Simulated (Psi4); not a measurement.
# GeNH4Cl (SMILES [NH2][GeH2][Cl]) at wB97X/cc-pVDZ

Aim: the energy change on altering one bond length of GeNH4Cl at wB97X/cc-pVDZ, from 2 runs. 

Program for the calculation: Psi4 1.11.

1 further run of the same task is left out (set aside as unsound or not needed).

**1. The system as given**

GeNH4Cl: 7 atoms, total charge 0, spin state singlet. As SMILES, `[NH2][GeH2][Cl]`. The coordinates come from a PBE0-D4/def2-TZVP relaxation. This is one conformer, not always the lowest.

Bond lengths: N1–Ge2 1.818 Å, Ge2–Cl3 2.176 Å, N1–H4 1.010 Å, N1–H5 1.010 Å, Ge2–H6 1.530 Å, Ge2–H7 1.530 Å. Angles: N1–Ge2–Cl3 112.8°, N1–Ge2–H6 108.7°, N1–Ge2–H7 108.7°, Cl3–Ge2–H6 105.8°, Cl3–Ge2–H7 105.8°, Ge2–N1–H4 115.0°, Ge2–N1–H5 115.0°, H6–Ge2–H7 115.1°, H4–N1–H5 109.1°.

**2. Energy and forces at wB97X/cc-pVDZ**

job.in reads:

```
memory 1600 MB

molecule {
  0 1
  N     -0.792900     0.515500    -0.722700
  Ge     0.579900     0.003300     0.353200
  Cl     0.394500    -2.054600     1.034500
  H     -1.700900     0.526800    -0.279600
  H     -0.858900     0.014700    -1.597700
  H      0.559300     0.864900     1.617200
  H      1.880200     0.061300    -0.450600
  units angstrom
  symmetry c1
}

set basis cc-pVDZ
set puream true
set e_convergence 1e-09
set d_convergence 1e-08
set scf_type pk
set dft_radial_points 99
set dft_spherical_points 590

energy_value, wavefunction = gradient('wb97x', return_wfn=True)
oeprop(wavefunction, 'MAYER_INDICES', 'LOWDIN_CHARGES', 'QUADRUPOLE', title='WB97X')
```

Started as:

```sh
psi4 -i job.in -o job.out -n 1
```

job.out:

```text
[...]
  Running in c1 symmetry.
[...]
  Nuclear repulsion =  274.823479780225739
[...]
  Multiplicity = 1
[...]
  Nalpha       = 30
  Nbeta        = 30
[...]
    Number of basis functions: 79
[...]
   @RKS iter   1: -2593.78691244505490   -3.20814e+00   1.45220e-02 DIIS/ADIIS
[...]
   @RKS iter  12: -2594.41200244716038   -6.36646e-12   3.45166e-09 DIIS
[...]
  @RKS Final Energy: -2594.41200244716038
   => Energetics <=
    Nuclear Repulsion Energy =            274.8234797802257390
    One-Electron Energy =               -4154.0165213058344307
    Two-Electron Energy =                1374.5596061622170510
    DFT Exchange-Correlation Energy =     -89.7785670837685359
    Empirical Dispersion Energy =           0.0000000000000000
    VV10 Nonlocal Energy =                  0.0000000000000000
    Total Energy =                      -2594.4120024471603756
[...]
  -Total Gradient:
     Atom            X                  Y                   Z
    ------   -----------------  -----------------  -----------------
       1       -0.005614420706    -0.004750558257    -0.001804187717
       2       -0.001183614619    -0.003019607427     0.000383264555
       3        0.000331246467     0.003778236164    -0.001256132519
       4        0.005624315031     0.000664018506    -0.002347064105
       5        0.000974763453     0.003529473139     0.005001465622
       6       -0.000198996010     0.000030653906    -0.000044694577
       7       -0.000142166320    -0.000018292227    -0.000149059580
[...]
 Multipole Moments:
 ------------------------------------------------------------------------------------
     Multipole            Electronic (a.u.)      Nuclear  (a.u.)        Total (a.u.)
 ------------------------------------------------------------------------------------
 L = 1.  Multiply by 2.5417464519 to convert [e a0] to [Debye]
 Dipole X            :          3.2842669           -3.5654866           -0.2812197
 Dipole Y            :          0.6035941           -0.0182592            0.5853350
 Dipole Z            :          1.8629171           -2.2701227           -0.4072056
 Magnitude           :                                                    0.7664972
 L = 2.  Multiply by 1.3450342976 to convert [e a0^2] to [Debye ang]
 Quadrupole XX       :        -93.0429418           67.6638497          -25.3790920
 Quadrupole XY       :         25.8751203          -25.6221766            0.2529437
[...]
```

It took 2.1 min on 1 thread of Intel Xeon 6975P-C (Granite Rapids), shared host; peak memory 1.4 GiB.

**3. The distorted shape: the energy at wB97X/cc-pVDZ**

clgeh4n.inp reads:

```
memory 1600 mb

molecule {
  0 1
  N     -2.72700897     0.91934987    -0.60619957
  Ge    -0.13279294    -0.04856785     1.42695676
  Cl    -0.48314817    -3.93743524     2.71442717
  H     -4.44288029     0.94070378     0.23113807
  H     -2.85173089    -0.02702497    -2.25970993
  H     -0.17172130     1.57962018     3.81557058
  H      3.55306306     0.11584021    -0.85151059
  units au
  symmetry c1
}

set {
  basis                cc-pVDZ
  puream               true
  e_convergence        1e-09
  d_convergence        1e-08
  scf_type             pk
  dft_radial_points    99
  dft_spherical_points 590
}

E = energy('wb97x')
print_variables()
```

Started as:

```sh
psi4 -i clgeh4n.inp -o clgeh4n.out -n 1
```

clgeh4n.out:

```text
[...]
  Running in c1 symmetry.
[...]
  Nuclear repulsion =  270.292811409653211
[...]
  Multiplicity = 1
[...]
  Nalpha       = 30
  Nbeta        = 30
[...]
    Number of basis functions: 79
[...]
   @RKS iter   1: -2593.56582130809602   -3.27710e+00   1.48090e-02 DIIS/ADIIS
[...]
   @RKS iter  12: -2594.33420385521822   -1.36424e-12   4.93563e-09 DIIS
[...]
    Orbital Energies [Eh]
    ---------------------
    Doubly Occupied:
       1A   -398.657149     2A   -101.497127     3A    -49.906541
       4A    -44.430514     5A    -44.429591     6A    -44.428725
       7A    -14.417116     8A     -9.535096     9A     -7.294662
      10A     -7.287733    11A     -7.287553    12A     -6.398871
      13A     -4.574643    14A     -4.572265    15A     -4.570085
      16A     -1.400352    17A     -1.398695    18A     -1.396915
      19A     -1.395417    20A     -1.394295    21A     -0.995332
      22A     -0.936332    23A     -0.671807    24A     -0.612088
      25A     -0.516529    26A     -0.486169    27A     -0.442968
      28A     -0.420741    29A     -0.384373    30A     -0.369983
[...]
  @RKS Final Energy: -2594.33420385521822
   => Energetics <=
    Nuclear Repulsion Energy =            270.2928114096532113
    One-Electron Energy =               -4144.0169771001719710
    Two-Electron Energy =                1369.0761927673088394
    DFT Exchange-Correlation Energy =     -89.6862309320083568
    Empirical Dispersion Energy =           0.0000000000000000
    VV10 Nonlocal Energy =                  0.0000000000000000
    Total Energy =                      -2594.3342038552182203
[...]
 Multipole Moments:
 ------------------------------------------------------------------------------------
     Multipole            Electronic (a.u.)      Nuclear  (a.u.)        Total (a.u.)
 ------------------------------------------------------------------------------------
 L = 1.  Multiply by 2.5417464519 to convert [e a0] to [Debye]
 Dipole X            :          2.1961129           -2.9221943           -0.7260814
 Dipole Y            :          0.4895976            0.0104350            0.5000326
 Dipole Z            :          2.5284702           -2.6677835           -0.1393133
 Magnitude           :                                                    0.8925441
[...]
```

Wall time 41 s (1 thread of Intel Xeon 6975P-C (Granite Rapids), shared host); peak memory 1.3 GiB.

**4. Outcome**

At wB97X/cc-pVDZ:

| quantity | value |
| --- | --- |
| first shape: total energy | -2594.41200 Eh |
| first shape: dipole moment | 1.95 D |
| first shape: HOMO energy | -10.17 eV |
| first shape: LUMO energy | 2.68 eV |
| first shape: HOMO–LUMO gap | 12.85 eV |
| first shape: largest force on an atom | 0.389 eV/Å |
| distorted shape: total energy | -2594.33420 Eh |
| distorted shape: dipole moment | 2.27 D |
| distorted shape: HOMO energy | -10.07 eV |
| distorted shape: LUMO energy | 0.09 eV |
| distorted shape: HOMO–LUMO gap | 10.15 eV |
| energy change with the Ge2–H7 bond stretched from 1.530 to 2.295 Å | 2.117 eV |

**Reading.** With the Ge2–H7 bond stretched from 1.530 to 2.295 Å the energy rises by 2.12 eV (204 kJ/mol). The first shape isn't relaxed at this level, so the change isn't measured from a minimum. The largest force (first shape) is 0.39 eV/Å: the shape isn't a stationary point for this species at this level.
